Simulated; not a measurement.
# F3Ga: harmonic frequencies at the relaxed geometry in Python

A script is to give harmonic frequencies at the relaxed geometry; the system is F3Ga. SMILES: [F][Ga]([F])[F].

Computed with an electronic-structure code through its Python package. Level of theory: PBE0+D3(BJ)/def2-SVP.

### 1 Starting point

Bond lengths: F1–Ga2 1.864 Å, Ga2–F3 1.645 Å, Ga2–F4 1.882 Å. Angles: F1–Ga2–F3 156.0°, F1–Ga2–F4 99.0°, F3–Ga2–F4 99.4°.

The script holds or builds the structure itself.

### 2 Script

File freq_f3ga.py:

```python
# -*- coding: utf-8 -*-
'''Vibrations of F3Ga.'''

from dataclasses import dataclass
import itertools

import dft as az
from ase.data import atomic_numbers, covalent_radii
import numpy as np


@dataclass
class Options:
    basis: str = 'def2-SVP'
    xc: str = 'pbe0'
    vdw: str = 'd3bj'


settings = Options()

GEOMETRY = '''
F    -0.28450   -1.80270    0.49940
Ga    0.31300   -0.06620    0.17770
F     0.83030    1.44300    0.57700
F    -0.80330    0.36560   -1.27450
'''

geometry = az.Crystal.molecule()
for line in GEOMETRY.strip().splitlines():
    symbol, *xyz = line.split()
    geometry = geometry.atom(symbol, [float(v) for v in xyz])

base = (
    geometry.calculation()
    .basis(gaussian=settings.basis)
    .functional(settings.xc, dispersion=settings.vdw)
)
symbols = [site.symbol for site in geometry.cartesian_sites]
start = np.array([site.position_ang for site in geometry.cartesian_sites], dtype=float)
r = base.relax(force_tolerance=0.003).run(threads=1).report
end = np.array(r['positions_ang'])

# pairs closer than 1.2 times the sum of covalent radii, before or after
radius = [covalent_radii[atomic_numbers[s]] for s in symbols]
span = lambda where, i, j: np.linalg.norm(where[i] - where[j])
bonded = [(i, j) for i, j in itertools.combinations(range(len(symbols)), 2) if min(span(start, i, j), span(end, i, j)) < 1.2 * (radius[i] + radius[j])]
print('pair        before    after (A)')
for i, j in bonded:
    print(f'{symbols[i]}{i}-{symbols[j]}{j}'.ljust(10), f'{span(start, i, j):8.4f} {span(end, i, j):8.4f}')

# frequencies need a stationary point, so they are taken at the relaxed geometry
minimum = az.Crystal.molecule()
for symbol, place in zip(symbols, end):
    minimum = minimum.atom(symbol, place.tolist())
vibrating = minimum.calculation()
vibrating = vibrating.basis(gaussian=settings.basis)
vibrating = vibrating.functional(settings.xc, dispersion=settings.vdw)
vibrating = vibrating.phonons(temperatures=(200, 600, 100))
vib = vibrating.run(threads=1).report['vibrations']
sums = vib['harmonic_sums']
modes = [m['omega_inv_cm'] for m in sums['modes_at_gamma'] if m['rigid_motion'] == 'no']
print('frequencies (1/cm):', ' '.join(f'{w:.0f}' for w in modes))
print('imaginary modes:', sum(w < 0 for w in modes), ' zero-point energy:', round(sums['zero_point_energy_ev'], 4), 'eV')
print('T (K)   F_vib (eV)   S_vib (meV/K)   C_vib (meV/K)')
for row in zip(sums['temperatures_k'], sums['vibrational_free_energy_ev'], vib['entropy_ev_per_k'], vib['heat_capacity_ev_per_k']):
    print(f'{row[0]:6.1f} {row[1]:11.4f} {1000 * row[2]:13.4f} {1000 * row[3]:15.4f}')
```

### 3 What the engine is handed

The engine receives this input (first run):

```yaml
crystal:
  periodic: [false, false, false]
  atoms:
    - { symbol: F, position_ang: [-0.2845, -1.8027, 0.4994] }
    - { symbol: Ga, position_ang: [0.313, -0.0662, 0.1777] }
    - { symbol: F, position_ang: [0.8303, 1.443, 0.577] }
    - { symbol: F, position_ang: [-0.8033, 0.3656, -1.2745] }
basis:
  gaussian:
    orbitals: def2-SVP
hamiltonian:
  xc: pbe0
  dispersion: d3bj
relax:
  f_tol: 0.003
```

### 4 The run

The run is started by

```bash
$ python freq_f3ga.py
```

Output:

```text
pair        before    after (A)
F0-Ga1       1.8644   1.7274
Ga1-F2       1.6446   1.7274
Ga1-F3       1.8819   1.7274
frequencies (1/cm): 187 187 203 681 777 778
imaginary modes: 0  zero-point energy: 0.1744 eV
T (K)   F_vib (eV)   S_vib (meV/K)   C_vib (meV/K)
 200.0      0.1592        0.2024          0.2568
 300.0      0.1328        0.3230          0.3393
 400.0      0.0951        0.4288          0.3952
 500.0      0.0475        0.5211          0.4306
 600.0     -0.0087        0.6018          0.4533
```

Wall time 24 s (1 thread of Intel Xeon Platinum 8559C (Emerald Rapids), shared host); peak memory 0.24 GiB.

### 5 What changed from run to run

The engine's inputs for the other runs:

Run 2, against run 1:

```diff
@@ -4,4 +4,4 @@
-    - { symbol: F, position_ang: [-0.2845, -1.8027, 0.4994] }
-    - { symbol: Ga, position_ang: [0.313, -0.0662, 0.1777] }
-    - { symbol: F, position_ang: [0.8303, 1.443, 0.577] }
-    - { symbol: F, position_ang: [-0.8033, 0.3656, -1.2745] }
+    - { symbol: F, position_ang: [-0.0480473971189678, -1.613449442969939, 0.6469440120525377] }
+    - { symbol: Ga, position_ang: [0.013889286314347434, -0.015072691078914437, -0.005078047528889151] }
+    - { symbol: F, position_ang: [0.9647255654626206, 1.1990362599133872, 0.7731694548265723] }
+    - { symbol: F, position_ang: [-0.8750674546580001, 0.36918587413546616, -1.435435419350221] }
@@ -14,2 +14,5 @@
-relax:
-  f_tol: 0.003
+phonons:
+  temperatures:
+    t_min: 200.0
+    t_max: 600.0
+    t_step: 100.0
```

### 6 The runs side by side

The 2 runs, in the order started:

```tsv
run	kind of run	energy from run 1 (eV)	SCF cycles in all	CPU time (s)
1	relaxation	0.0000	57	7.9
2	phonons	0.0000	118	16
```

### 7 Path of the relaxation of run 1

Relaxation path:

| step | energy from step 1 (eV) | largest force component (eV/Å) |
| --- | --- | --- |
| 1 | 0.0000 | 5.0962 |
| 2 | -0.8613 | 2.0388 |
| 3 | -1.2655 | 0.5484 |
| 4 | -1.2850 | 0.0252 |
| 5 | -1.2851 | 0.0006 |

Step 1 is the start.

Before: Bond lengths: F1–Ga2 1.864 Å, Ga2–F3 1.645 Å, Ga2–F4 1.882 Å. Angles: F1–Ga2–F3 156.0°, F1–Ga2–F4 99.0°, F3–Ga2–F4 99.4°.

After: Bond lengths: F1–Ga2 1.727 Å, Ga2–F3 1.727 Å, Ga2–F4 1.727 Å. Angles: F1–Ga2–F3 120.0°, F1–Ga2–F4 120.0°, F3–Ga2–F4 120.0°.

### 8 Harmonic frequencies

Frequencies (cm⁻¹; negative: imaginary): 187, 187, 203, 681, 777, 778.

### 9 Summary of results

| quantity | value |
| --- | --- |
| runs compared | 2 |
| moves of the relaxation of run 1 | 4 |
| energy gained in run 1 | 1.285 eV |
| last largest force component of run 1 | 0.0006 eV/Å |
| highest frequency | 778 cm⁻¹ |
| imaginary modes | 0 |
| zero-point energy | 0.174 eV |

**Reading.** Run 1: After 4 moves the largest shift is 0.354 Å, of atom 2 (Ga). All frequencies are real, so the geometry is a minimum. The frequencies are harmonic and unscaled, in a modest basis. 
